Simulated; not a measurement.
**Es³⁺ in [Hg] 5f10 6p4 7s2: an all-electron calculation**

What are the levels of the einsteinium ion Es3+, how large are its shells, and how does its energy divide?

The numbers are computed with a radial shooting solver on a logarithmic mesh, Libxc functionals (scalar-relativistic Kohn-Sham, TASK exchange with Perdew-Wang LDA correlation, spin-polarised, spherical densities, finite nucleus; open shells are filled with parallel spins first), except any that are marked as measured or tabulated.

### Step 1. Starting point

| Item | Value |
| --- | --- |
| element | einsteinium (Z = 99) |
| charge | +3 |
| electrons | 96 |
| configuration | [Hg] 5f10 6p4 7s2 |
| nuclear rms radius | 5.8505 fm |

Outer shells as boxes (Hund's rule):

Es³⁺
```
[Hg] core
5f [↑↓][↑↓][↑↓][↑ ][↑ ][↑ ][↑ ]
6p [↑↓][↑ ][↑ ]
7s [↑↓]
```

In the logs a row gives level, spin channel, occupation and eigenvalue; Etot, Ekin, Encl (electron-nucleus), Eh (Hartree) and Exc are energies, all in hartree; err is the last residual, it the number of iterations.

### Step 2. The calculation

Settings of this run:

```text
Z 99
configuration [Hg] 5f10 6p4 7s2
relativity scalar-relativistic
functional task,pw
spin polarised
nucleus finite rms 5.8505 fm
c 137.035999084
```

The log of the run:

```text
1s      1   1.0000       -5115.35497725
2s      1   1.0000        -987.42100643
2p      1   3.0000        -797.74119268
3s      1   1.0000        -256.84712822
3p      1   3.0000        -204.96294883
3d      1   5.0000        -164.77117237
4s      1   1.0000         -69.58568762
4p      1   3.0000         -52.62524914
4d      1   5.0000         -37.25507908
4f      1   7.0000         -21.59241643
5s      1   1.0000         -17.21436394
5p      1   3.0000         -11.78456253
5d      1   5.0000          -6.51850731
5f      1   7.0000          -1.66846101
6s      1   1.0000          -3.73287025
6p      1   3.0000          -2.34587714
7s      1   1.0000          -1.03454757
1s      2   1.0000       -5115.34942122
2s      2   1.0000        -987.41777734
2p      2   3.0000        -797.73596907
3s      2   1.0000        -256.81417113
3p      2   3.0000        -204.92725767
3d      2   5.0000        -164.74187860
4s      2   1.0000         -69.56236685
4p      2   3.0000         -52.60513659
4d      2   5.0000         -37.23167707
4f      2   7.0000         -21.55592677
5s      2   1.0000         -17.12145071
5p      2   3.0000         -11.66708203
5d      2   5.0000          -6.37281001
5f      2   3.0000          -1.48019251
6s      2   1.0000          -3.52803156
6p      2   1.0000          -2.13937713
7s      2   1.0000          -1.01803076
Etot -33792.48740584527
Ekin 41068.896183245466
Encl -86640.0505433898
Eh 12313.291197630544
Exc -534.6242433314742
err 3.9156807572914065e-06
it 14
```

### Step 3. Orbitals and density

Radial moments (bohr):

```tsv
level	occupation	energy (eV)	<r>	outermost maximum (interpolated)	90 % within	nodes
1s up	1	-139196	0.01220	0.00706	0.0228	0
1s down	1	-139196	0.01220	0.00706	0.0228	0
2s up	1	-26869	0.05116	0.0430	0.0803	1
2s down	1	-26869	0.05116	0.0430	0.0803	1
2p up	3	-21708	0.04874	0.0376	0.0799	0
2p down	3	-21708	0.04874	0.0376	0.0799	0
3s up	1	-6989.2	0.1323	0.122	0.195	2
3s down	1	-6988.3	0.1323	0.122	0.195	2
3p up	3	-5577.3	0.1383	0.127	0.207	1
3p down	3	-5576.4	0.1383	0.127	0.207	1
3d up	5	-4483.7	0.1263	0.104	0.195	0
3d down	5	-4482.9	0.1263	0.104	0.195	0
4s up	1	-1893.5	0.2843	0.271	0.406	3
4s down	1	-1892.9	0.2843	0.271	0.406	3
4p up	3	-1432.0	0.3094	0.294	0.446	2
4p down	3	-1431.5	0.3094	0.294	0.446	2
4d up	5	-1013.8	0.3198	0.296	0.472	1
4d down	5	-1013.1	0.3198	0.296	0.472	1
4f up	7	-587.56	0.3102	0.254	0.476	0
4f down	7	-586.57	0.3101	0.254	0.476	0
5s up	1	-468.43	0.5801	0.554	0.818	4
5s down	1	-465.90	0.5792	0.554	0.817	4
5p up	3	-320.67	0.6573	0.620	0.934	3
5p down	3	-317.48	0.6559	0.619	0.932	3
5d up	5	-177.38	0.7595	0.692	1.10	2
5d down	5	-173.41	0.7565	0.690	1.10	2
6s up	1	-101.58	1.250	1.16	1.77	5
6s down	1	-96.003	1.247	1.15	1.77	5
6p up	3	-63.835	1.518	1.38	2.17	4
6p down	1	-58.215	1.543	1.38	2.23	4
5f up	7	-45.401	1.051	0.839	1.64	1
5f down	3	-40.278	1.053	0.832	1.65	1
7s up	1	-28.151	2.797	2.62	3.94	6
7s down	1	-27.702	2.892	2.68	4.04	6
```

The radial density on a logarithmic grid:

```tsv
r (bohr)	4πr²ρ (e/bohr)
0.000590	17.02
0.000946	30.69
0.00150	52.29
0.00239	83.09
0.00381	118.6
0.00605	144.0
0.00970	141.4
0.0154	127.4
0.0245	159.9
0.0390	198.9
0.0621	159.7
0.0987	191.1
0.158	138.3
0.252	144.3
0.400	72.11
0.637	49.00
1.01	24.51
1.62	7.432
2.58	1.661
4.11	0.2860
```

Slater integrals of the outer shells (eV):

```tsv
integral	shells	value
F0	7s, 7s	8.738
F0	7s, 5f	10.998
G3	7s, 5f	0.715
F0	7s, 6p	10.460
G1	7s, 6p	1.203
F0	5f, 5f	23.480
F2	5f, 5f	11.776
F4	5f, 5f	7.728
F6	5f, 5f	5.688
F0	5f, 6p	18.350
```

X-ray form factor f at sin θ/λ (1/Å): 0.05: 94.94, 0.15: 88.16, 0.25: 79.37, 0.4: 66.88, 0.6: 54.05, 1: 38.71, 1.5: 27.46.

### Step 4. Summary of results

```
                        quantity                     value
                    total energy       -33792.4874 hartree
exchange-correlation share of it                    1.58 %
                            −T/E                    1.2153
          highest occupied level       7s down, -27.702 eV
    most extended occupied level  7s down, <r> = 2.89 bohr
 radius at density 0.001 e/bohr³                 4.26 bohr
    maxima of the radial density                         4
```

**Reading.** 7 principal shells are occupied and 4 maxima appear in the radial density; where shells overlap, one shows as a shoulder or not at all. Relativity lifts −T/E to 1.215. This is not the tabulated ground configuration, so its levels and sizes aren't those of the ground state, and no measured value stands beside it.

Cost: the run behind this took 0.28 s (wall time) on one thread (processor not recorded).
